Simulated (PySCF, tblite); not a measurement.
**CH4B2F2O2: geometry, infrared bands, NMR shifts and spin-spin couplings**

What infrared bands, NMR shifts and spin-spin couplings should CH4B2F2O2 (`OB(O)CB(F)F`) show?

Computed with tblite 0.8.0 and PySCF 2.14.0, with density-fitted response routines of our own, on a single molecule in the gas phase. Atoms are numbered from 0 throughout.

## (1) The molecule as given

11 atoms, charge 0, multiplicity 1; geometry from: force field or distance geometry start.

Bonds of the start (Å): O0–B1 1.44, B1–O2 1.47, B1–C3 1.58, C3–B4 1.59, B4–F5 1.43, B4–F6 1.47, O0–H7 1.00, O2–H8 0.99, C3–H9 1.12, C3–H10 1.09.

## (2) Optimising the geometry with GFN2-xTB

The job: settings as JSON, then the geometry in Å.

```
{"job": {"kind": "relax", "xc": "GFN2-xTB", "basis": "xTB"}, "charge": 0, "multiplicity": 1}
O     -1.624300    -0.340000    -1.362600
B     -0.812500    -0.199800    -0.178900
O     -1.167800     0.784500     0.853700
C      0.580000    -0.913400     0.030900
B      1.611800     0.246800     0.385900
F      1.420400     1.097400     1.523500
F      2.270000     0.848300    -0.780300
H     -2.566100    -0.180000    -1.053100
H     -1.106200     1.674200     0.434600
H      0.468100    -1.534900     0.957400
H      0.932000    -1.480500    -0.837100
```

Started as:

```
$ OMP_NUM_THREADS=1 python probes_run.py task.json out
```

The driver reads the jobs from task.json and runs them one after another.

The log of the run:

```text
step      E/eV     max force
  0    -663.06091    3.576
  1    -663.78858    2.316
  2    -664.06909    2.451
  3    -664.16445    0.748
  4    -664.21753    0.573
  5    -664.25040    0.683
  6    -664.27814    0.604
  7    -664.31062    0.472
  8    -664.33691    0.418
  9    -664.35789    0.361
 10    -664.37432    0.330
 11    -664.39001    0.336
 12    -664.40414    0.382
 13    -664.42195    0.443
 14    -664.44830    0.845
 15    -664.48469    1.098
 16    -664.54177    0.891
 17    -664.51959    2.543
 18    -664.61423    0.704
 19    -664.63424    0.341
 20    -664.65496    1.024
 21    -664.66925    0.593
 22    -664.68866    0.339
 23    -664.69528    0.349
 24    -664.70891    0.286
 25    -664.71785    0.244
 26    -664.72302    0.197
 27    -664.72559    0.327
 28    -664.72786    0.154
 29    -664.73090    0.131
 30    -664.73346    0.220
 31    -664.73651    0.221
 32    -664.73838    0.128
 33    -664.73986    0.090
 34    -664.74131    0.090
 35    -664.74312    0.125
 36    -664.74498    0.107
 37    -664.74664    0.134
 38    -664.74796    0.148
 39    -664.74899    0.123
 40    -664.74978    0.099
 41    -664.75040    0.084
 42    -664.75088    0.084
 43    -664.75133    0.097
 44    -664.75183    0.083
 45    -664.75238    0.065
 46    -664.75281    0.052
 47    -664.75307    0.046
 48    -664.75325    0.041
 49    -664.75338    0.030
 50    -664.75351    0.032
 51    -664.75361    0.032
 52    -664.75370    0.023
 53    -664.75380    0.029
 54    -664.75389    0.024
 55    -664.75397    0.028
 56    -664.75407    0.033
 57    -664.75422    0.036
 58    -664.75450    0.052
 59    -664.75499    0.061
 60    -664.75556    0.060
 61    -664.75587    0.043
 62    -664.75606    0.042
 63    -664.75623    0.044
 64    -664.75644    0.058
 65    -664.75672    0.061
 66    -664.75723    0.087
 67    -664.75781    0.082
 68    -664.75836    0.067
 69    -664.75893    0.048
 70    -664.75925    0.045
 71    -664.75931    0.109
 72    -664.75953    0.050
 73    -664.75960    0.043
 74    -664.75977    0.022
 75    -664.75985    0.020
 76    -664.75990    0.014
 77    -664.75992    0.013
 78    -664.75994    0.012
 79    -664.75996    0.012
 80    -664.76000    0.017
 81    -664.76004    0.020
 82    -664.76008    0.017
 83    -664.76012    0.018
 84    -664.76018    0.027
 85    -664.76027    0.037
 86    -664.76039    0.038
 87    -664.76051    0.028
 88    -664.76058    0.020
 89    -664.76063    0.021
 90    -664.76074    0.035
 91    -664.76093    0.058
 92    -664.76125    0.075
 93    -664.76160    0.062
 94    -664.76193    0.072
 95    -664.76218    0.043
 96    -664.76235    0.113
 97    -664.76282    0.062
 98    -664.76337    0.137
 99    -664.76489    0.112
100    -664.75983    0.540
101    -664.76588    0.100
102    -664.76634    0.084
103    -664.76676    0.133
104    -664.76700    0.047
105    -664.76717    0.037
106    -664.76752    0.074
107    -664.76782    0.059
108    -664.76810    0.042
109    -664.76816    0.049
110    -664.76814    0.067
111    -664.76823    0.012
112    -664.76825    0.026
113    -664.76826    0.024
114    -664.76831    0.018
115    -664.76833    0.019
116    -664.76837    0.017
117    -664.76840    0.019
118    -664.76842    0.023
119    -664.76843    0.008
```

Hardware: 1 thread of Arm Neoverse V1, shared host.

Step by step: (not every step is listed)

```
step  energy from step 0 (eV)  largest force (eV/Å)
   0                   0.0000                3.5758
   1                  -0.7277                2.3160
   2                  -1.0082                2.4510
   3                  -1.1035                0.7481
   4                  -1.1566                0.5729
   5                  -1.1895                0.6831
   6                  -1.2172                0.6040
   7                  -1.2497                0.4724
   8                  -1.2760                0.4179
  18                  -1.5533                0.7039
  28                  -1.6669                0.1535
  38                  -1.6870                0.1481
  48                  -1.6923                0.0411
  58                  -1.6936                0.0521
  68                  -1.6975                0.0672
  78                  -1.6990                0.0120
  88                  -1.6997                0.0202
  98                  -1.7025                0.1367
 108                  -1.7072                0.0422
 114                  -1.7074                0.0182
 115                  -1.7074                0.0190
 116                  -1.7075                0.0173
 117                  -1.7075                0.0187
 118                  -1.7075                0.0230
 119                  -1.7075                0.0082
```

Distances of close pairs at the start and the end, largest changes first:

```
 bond  before (Å)  after (Å)  change (Å)
B4–F6       1.468      1.321      -0.147
B1–O2       1.470      1.350      -0.120
B4–F5       1.433      1.321      -0.112
O0–B1       1.442      1.350      -0.092
O0–H7       1.004      0.958      -0.046
C3–H9       1.121      1.087      -0.034
B1–C3       1.579      1.608      +0.029
C3–B4       1.593      1.564      -0.028
```

The end geometry stands in the next job.

## (3) Vibrational analysis with GFN2-xTB

The job: settings as JSON, then the geometry in Å.

```
{"job": {"kind": "ir", "xc": "GFN2-xTB", "basis": "xTB"}, "charge": 0, "multiplicity": 1}
O     -1.256457    -0.032421    -1.363589
B     -0.837449    -0.035926    -0.080382
O     -1.500483     0.548432     0.940040
C      0.547091    -0.781068     0.254592
B      1.736168     0.226470     0.120290
F      2.163867     0.986178     1.113266
F      2.387435     0.438335    -1.009431
H     -2.074441     0.420663    -1.573147
H     -2.320406     1.005057     0.746158
H      0.490938    -1.167322     1.269052
H      0.669162    -1.605727    -0.442813
```

The log of the run:

```text
mode    cm-1     km/mol
  1      16.2      0.23
  2      43.2      0.50
  3      98.9      3.08
  4     259.7      6.50
  5     324.3      0.90
  6     395.7     21.07
  7     427.5     28.22
  8     459.4     35.10
  9     516.6      0.01
 10     564.4    160.52
 11     610.9    255.03
 12     744.0     61.98
 13     806.4      1.03
 14     808.3      7.68
 15     910.1    279.04
 16     950.8     64.10
 17    1011.5      4.15
 18    1134.7    154.15
 19    1231.5    411.66
 20    1267.5    299.13
 21    1269.0    322.03
 22    1294.8    714.70
 23    1439.8     14.05
 24    3030.4      4.52
 25    3038.5     18.55
 26    3594.5      1.29
 27    3598.4      5.50
```

Which atoms move in the most intense modes:

```csv
cm⁻¹,km/mol,atoms
564,160.5,"H8 25 %, H7 25 %, B4 24 %"
611,255.0,"B1 37 %, B4 15 %, H8 12 %, H7 12 %"
910,279.0,"H7 42 %, H8 42 %"
1135,154.2,"H9 36 %, H10 36 %, C3 22 %"
1232,411.7,B1 53 %
1268,299.1,"B4 68 %, F5 16 %"
1269,322.0,"B4 62 %, F6 14 %"
1295,714.7,"B1 69 %, O0 11 %, O2 11 %"
```

## (4) Nuclear shieldings: PBE0/pcSseg-1

Settings changed since step 3:

```diff
@@ -1,2 +1,2 @@
-{"job": {"kind": "ir", "xc": "GFN2-xTB", "basis": "xTB"}, "charge": 0, "multiplicity": 1}
+{"job": {"kind": "nmr", "xc": "PBE0", "basis": "pcSseg-1"}, "charge": 0, "multiplicity": 1}
 O     -1.256457    -0.032421    -1.363589
```

With the program's defaults for keys left out, this is: GIAO PBE0/pcSseg-1 NMR shielding, non-relativistic, gas phase.

The log of the run:

```text
coarse grid: 10088 points
cycle   1  E = -439.8486300613  dE =  9.308e-01  |g| = 1.041e+00  |ddm| = 2.870e+00
cycle   2  E = -439.7147323176  dE =  1.339e-01  |g| = 1.401e+00  |ddm| = 1.471e+00
cycle   3  E = -440.0339244148  dE = -3.192e-01  |g| = 8.192e-02  |ddm| = 8.678e-01
cycle   4  E = -440.0352122659  dE = -1.288e-03  |g| = 3.141e-02  |ddm| = 7.272e-02
cycle   5  E = -440.0354452616  dE = -2.330e-04  |g| = 4.623e-03  |ddm| = 2.266e-02
cycle   6  E = -440.0354489416  dE = -3.680e-06  |g| = 1.657e-03  |ddm| = 3.279e-03
final grid: 100736 points
cycle   7  E = -440.1010265289  dE = -6.066e-05  |g| = 6.659e-03  |ddm| = 1.736e-02
cycle   8  E = -440.1010210233  dE =  5.506e-06  |g| = 8.594e-03  |ddm| = 8.904e-03
cycle   9  E = -440.1010356600  dE = -1.464e-05  |g| = 6.326e-04  |ddm| = 5.020e-03
cycle  10  E = -440.1010357199  dE = -5.988e-08  |g| = 2.096e-04  |ddm| = 5.168e-04
cycle  11  E = -440.1010357278  dE = -7.886e-09  |g| = 2.742e-05  |ddm| = 1.258e-04
cycle  12  E = -440.1010357279  dE = -1.537e-10  |g| = 1.052e-05  |ddm| = 2.738e-05
converged SCF energy = -440.1010357279

GIAO shielding tensors (ppm)
atom      isotropic    diamagn.    paramagn.     s11        s22        s33       span
  0 O      212.962     386.979    -174.017    126.350    252.005    260.531    134.181
  1 B       73.044     195.347    -122.303     61.227     67.316     90.588     29.361
  2 O      212.838     386.975    -174.138    126.227    251.872    260.415    134.188
  3 C      182.741     260.088     -77.346    165.466    185.799    196.959     31.493
  4 B       71.556     192.721    -121.166     42.019     79.341     93.306     51.287
  5 F      237.688     467.835    -230.146     59.962    294.408    358.695    298.734
  6 F      237.564     467.809    -230.245     59.867    294.233    358.592    298.725
  7 H       28.216      30.973      -2.757     22.752     23.022     38.873     16.120
  8 H       28.216      30.971      -2.755     22.754     23.025     38.868     16.114
  9 H       31.059      31.840      -0.781     27.715     28.628     36.835      9.119
 10 H       31.061      31.831      -0.770     27.725     28.620     36.837      9.112
```

Wall time 13 s (1 thread of Arm Neoverse V1, shared host); peak memory 0.66 GiB.

The references, computed at this level on geometries of the same kind, shield at (ppm): ¹H TMS 31.72, ¹³C TMS 186.9, ¹⁹F CFCl3 170.9, ¹⁷O H2O 336.1, ¹¹B BF3·OEt2 100.1. Their shielding less the atom's gives the shift. The references are single molecules in the gas phase, so shifts against H2O, NH3, PH3, H3PO4 or CFCl3 are not on the usual liquid scales and can be off by tens of ppm. Atoms listed in one row are averaged.

```csv
atoms,environment,σ (ppm),δ (ppm),δ scaled to CDCl3
C3,sp3 CH2 bonded to 2 B,182.7,4.2,2.2
"H7, H8",hydrogen on an oxygen bonded to B,28.22,3.50,–
"H9, H10",hydrogen on an sp3 CH2 bonded to 2 B,31.06,0.66,0.72
"O0, O2","oxygen bonded to B, H",212.9,123.2,–
B4,"boron bonded to C, 2 F",71.6,28.5,–
B1,"boron bonded to C, 2 O",73.0,27.0,–
"F5, F6",fluorine bonded to B,237.6,-66.7,–
```

The scaled column applies a straight-line fit of computed shieldings to shifts measured in CDCl3, and one for carbons that bear F (root-mean-square error 0.16 ppm for H, 1.9 ppm for C).

Charges from the same density, by scheme (e):

| atoms | Mulliken | IAO | Hirshfeld | ESP fit |
| --- | --- | --- | --- | --- |
| O0, O2 | -0.40 | -0.54 | -0.25 | -0.70 |
| B1 | 0.50 | 0.53 | 0.26 | 0.77 |
| C3 | -0.67 | -0.63 | -0.23 | -0.73 |
| B4 | 0.75 | 0.74 | 0.31 | 0.79 |
| F5, F6 | -0.29 | -0.32 | -0.15 | -0.31 |

Mayer bond orders: O0–B1 1.25, B1–O2 1.25, B1–C3 0.92, C3–B4 1.00, B4–F5 1.11, B4–F6 1.11.

## (5) Indirect couplings: B3LYP/pcJ-1

Settings changed since step 4:

```diff
@@ -1,2 +1,2 @@
-{"job": {"kind": "nmr", "xc": "PBE0", "basis": "pcSseg-1"}, "charge": 0, "multiplicity": 1}
+{"job": {"kind": "j", "xc": "B3LYP", "basis": "pcJ-1"}, "charge": 0, "multiplicity": 1}
 O     -1.256457    -0.032421    -1.363589
```

With the program's defaults for keys left out, this is: B3LYP/pcJ-1 indirect spin-spin coupling, non-relativistic, gas phase.

The log of the run:

```text
coarse grid: 10088 points
cycle   1  E = -440.3323754473  dE =  9.038e-01  |g| = 1.163e+00  |ddm| = 2.762e+00
cycle   2  E = -440.0891246696  dE =  2.433e-01  |g| = 1.710e+00  |ddm| = 1.764e+00
cycle   3  E = -440.5570545776  dE = -4.679e-01  |g| = 1.002e-01  |ddm| = 1.102e+00
cycle   4  E = -440.5587843877  dE = -1.730e-03  |g| = 4.840e-02  |ddm| = 9.265e-02
cycle   5  E = -440.5593217709  dE = -5.374e-04  |g| = 5.383e-03  |ddm| = 3.190e-02
cycle   6  E = -440.5593264104  dE = -4.639e-06  |g| = 2.071e-03  |ddm| = 3.841e-03
final grid: 100736 points
cycle   7  E = -440.6258738285  dE = -2.301e-04  |g| = 5.571e-03  |ddm| = 1.582e-02
cycle   8  E = -440.6258712794  dE =  2.549e-06  |g| = 6.223e-03  |ddm| = 7.237e-03
cycle   9  E = -440.6258795219  dE = -8.242e-06  |g| = 6.852e-04  |ddm| = 4.161e-03
cycle  10  E = -440.6258795604  dE = -3.850e-08  |g| = 4.512e-04  |ddm| = 4.962e-04
cycle  11  E = -440.6258795909  dE = -3.049e-08  |g| = 3.046e-05  |ddm| = 2.192e-04
cycle  12  E = -440.6258795910  dE = -1.228e-10  |g| = 1.135e-05  |ddm| = 2.489e-05
converged SCF energy = -440.6258795910

Indirect spin-spin couplings (Hz)
  i      j    bonds     total        FC       PSO       DSO        SD
  0 O    1 B    1     -6.379   -11.116     5.065    -0.145    -0.182
  0 O    3 C    2    -13.976   -14.307     0.340    -0.009         -
  0 O    4 B    3     -0.247    -0.126    -0.034    -0.021    -0.066
  0 O    5 F    4     -1.340    -0.842    -0.304     0.093    -0.288
  0 O    6 F    4     -0.340    -0.241    -0.024    -0.017    -0.057
  0 O    7 H    1    -86.070   -72.985   -12.743    -0.341         -
  0 O    8 H    3     -1.526    -2.375     0.760     0.089         -
  0 O    9 H    3     -4.886    -4.986    -0.101     0.201         -
  0 O   10 H    3     -2.172    -2.257     0.163    -0.078         -
  1 B    2 O    1     -6.351   -11.090     5.067    -0.145    -0.183
  1 B    3 C    1     62.085    62.941    -1.517     0.352     0.310
  1 B    4 B    2     -1.945    -2.244     0.008     0.210     0.082
  1 B    5 F    3      2.982     1.336     0.924     0.047     0.675
  1 B    6 F    3      3.003     1.360     0.925     0.045     0.673
  1 B    7 H    2     -2.531    -1.339    -0.036    -1.047    -0.110
  1 B    8 H    2     -2.546    -1.353    -0.038    -1.046    -0.110
  1 B    9 H    2     -9.362    -9.259    -0.347     0.173     0.070
  1 B   10 H    2     -9.346    -9.246    -0.345     0.174     0.071
  2 O    3 C    2    -13.956   -14.287     0.340    -0.009         -
  2 O    4 B    3     -0.257    -0.136    -0.035    -0.020    -0.066
  2 O    5 F    4     -0.338    -0.240    -0.024    -0.017    -0.057
  2 O    6 F    4     -1.364    -0.867    -0.304     0.094    -0.288
  2 O    7 H    3     -1.523    -2.373     0.760     0.089         -
  2 O    8 H    1    -85.982   -72.896   -12.744    -0.341         -
  2 O    9 H    3     -2.210    -2.295     0.164    -0.079         -
  2 O   10 H    3     -4.847    -4.946    -0.101     0.200         -
  3 C    4 B    1     76.484    77.929    -2.021     0.385     0.191
  3 C    5 F    2     26.475    34.015    -7.942    -0.062     0.464
  3 C    6 F    2     26.500    34.041    -7.941    -0.062     0.462
  3 C    7 H    3      6.480     6.584     0.524    -0.628         -
  3 C    8 H    3      6.475     6.579     0.524    -0.628         -
  3 C    9 H    1    128.185   125.692     1.621     0.872         -
  3 C   10 H    1    128.175   125.681     1.622     0.872         -
  4 B    5 F    1   -134.004   -83.235   -52.174     0.989     0.416
  4 B    6 F    1   -133.835   -83.032   -52.208     0.988     0.417
  4 B    7 H    4     -0.328    -0.319     0.369    -0.368    -0.009
  4 B    8 H    4     -0.323    -0.315     0.368    -0.368    -0.009
  4 B    9 H    2     -8.999    -8.838    -0.425     0.196     0.069
  4 B   10 H    2     -9.016    -8.853    -0.426     0.196     0.068
  5 F    6 F    2   -199.552    62.187  -265.681    -0.910     4.853
  5 F    7 H    5      0.331     0.275     1.191    -1.123    -0.012
  5 F    8 H    5      0.165     0.127     1.092    -1.063     0.009
  5 F    9 H    3      0.175     2.135    -1.729     0.033    -0.264
  5 F   10 H    3     17.697    18.932     0.431    -1.634    -0.032
  6 F    7 H    5      0.166     0.126     1.096    -1.066     0.009
  6 F    8 H    5      0.338     0.284     1.192    -1.125    -0.012
  6 F    9 H    3     17.684    18.914     0.435    -1.632    -0.032
  6 F   10 H    3      0.254     2.223    -1.740     0.036    -0.266
  7 H    8 H    4     -0.186     0.022    -1.997     1.789         -
  7 H    9 H    4      1.451     1.624     2.042    -2.215         -
  7 H   10 H    4      0.561     0.703     2.217    -2.359         -
  8 H    9 H    4      0.583     0.725     2.219    -2.361         -
  8 H   10 H    4      1.434     1.606     2.041    -2.213         -
  9 H   10 H    2     -9.513    -9.833     2.535    -2.214         -
```

It took 44 s on 1 thread of Arm Neoverse V1, shared host; peak memory 0.91 GiB.

Couplings of 1 Hz or more, nine at most for each number of bonds, with means over like pairs (isotopes 11B, 13C, 19F, 1H, 17O):

```
  pair  bonds  J (Hz)  Fermi contact (Hz)  dihedral (°)
 B4–F5      1  -133.9               -83.1             –
 C3–H9      1   128.2               125.7             –
 O0–H7      1   -86.0               -72.9             –
 C3–B4      1    76.5                77.9             –
 B1–C3      1    62.1                62.9             –
 O0–B1      1    -6.4               -11.1             –
 F5–F6      2  -199.6                62.2             –
 C3–F5      2    26.5                34.0             –
 O0–C3      2   -14.0               -14.3             –
H9–H10      2    -9.5                -9.8             –
 B1–H9      2    -9.4                -9.3             –
 B4–H9      2    -9.0                -8.8             –
 B1–H7      2    -2.5                -1.3             –
 B1–B4      2    -1.9                -2.2             –
 F5–H9      3     9.0                10.6             –
 C3–H7      3     6.5                 6.6          -179
 O0–H9      3    -3.5                -3.6             –
 B1–F5      3     3.0                 1.3            89
 O0–H8      3    -1.5                -2.4            -1
 H7–H9      4     1.0                 1.2             –
```

The spin-dipole term was solved for some atoms only; pairs without it lack that part.

The response was solved for the nuclei of B, C, F, H alone, so couplings that need other nuclei can be missing.

Quadrupole couplings from the field gradients of the same density:

| atom | isotope | eQq/h (MHz) | η |
| --- | --- | --- | --- |
| O0 | 17O | -8.848 | 0.10 |
| O2 | 17O | -8.846 | 0.10 |
| B4 | 11B | 3.204 | 0.71 |
| B1 | 11B | 3.002 | 0.43 |

Joined with the shifts from before (PBE0/pcSseg-1, unscaled), the couplings predict the line list below for 400 MHz. Couplings to quadrupolar nuclei are left out.

¹H NMR δ 3.50 (br s, 2H), 0.66 (t, J = 9.0 Hz, 2H). The letters are first-order; like nuclei with unlike couplings give more lines.

## (6) Results

```
                                                                 quantity                     value
                                strongest single infrared mode (GFN2-xTB)     1295 cm⁻¹, 715 km/mol
                                             zero-point energy (GFN2-xTB)             42.7 kcal/mol
                                   ¹³C shifts against TMS (PBE0/pcSseg-1)                   4.2 ppm
   ¹H shifts against TMS (PBE0/pcSseg-1, means over atoms taken as alike)            3.50, 0.66 ppm
  ¹⁷O shifts against H2O (PBE0/pcSseg-1, means over atoms taken as alike)                 123.2 ppm
                              ¹¹B shifts against BF3·OEt2 (PBE0/pcSseg-1)            28.5, 27.0 ppm
¹⁹F shifts against CFCl3 (PBE0/pcSseg-1, means over atoms taken as alike)                 -66.7 ppm
                              largest coupling of the table (B3LYP/pcJ-1)  ²J(F,F) F5–F6, -199.6 Hz
```

**Reading.** Relaxing lowered the energy by 1.708 eV in 119 steps; the close pair that moved most is B4–F6, from 1.468 to 1.321 Å. All 27 modes are real, so the xTB geometry is a minimum. The strongest single mode, at 1295 cm⁻¹, moves mainly B1. Unscaled tight-binding wavenumbers are off by several per cent, some by more. Its intensities can rank the bands wrongly. At PBE0/pcSseg-1: The largest span, 299 ppm, is at F5, F6, where the paramagnetic term is -230 ppm. Of the pairs tabulated at B3LYP/pcJ-1, F5–F6 couples most strongly (-199.6 Hz; Fermi contact 62.2 Hz). Couplings across rotatable bonds belong to this one conformer; where others are populated, the observed values are averages. Density functionals describe couplings to fluorine poorly, F–F couplings above all, so those rows are rough.
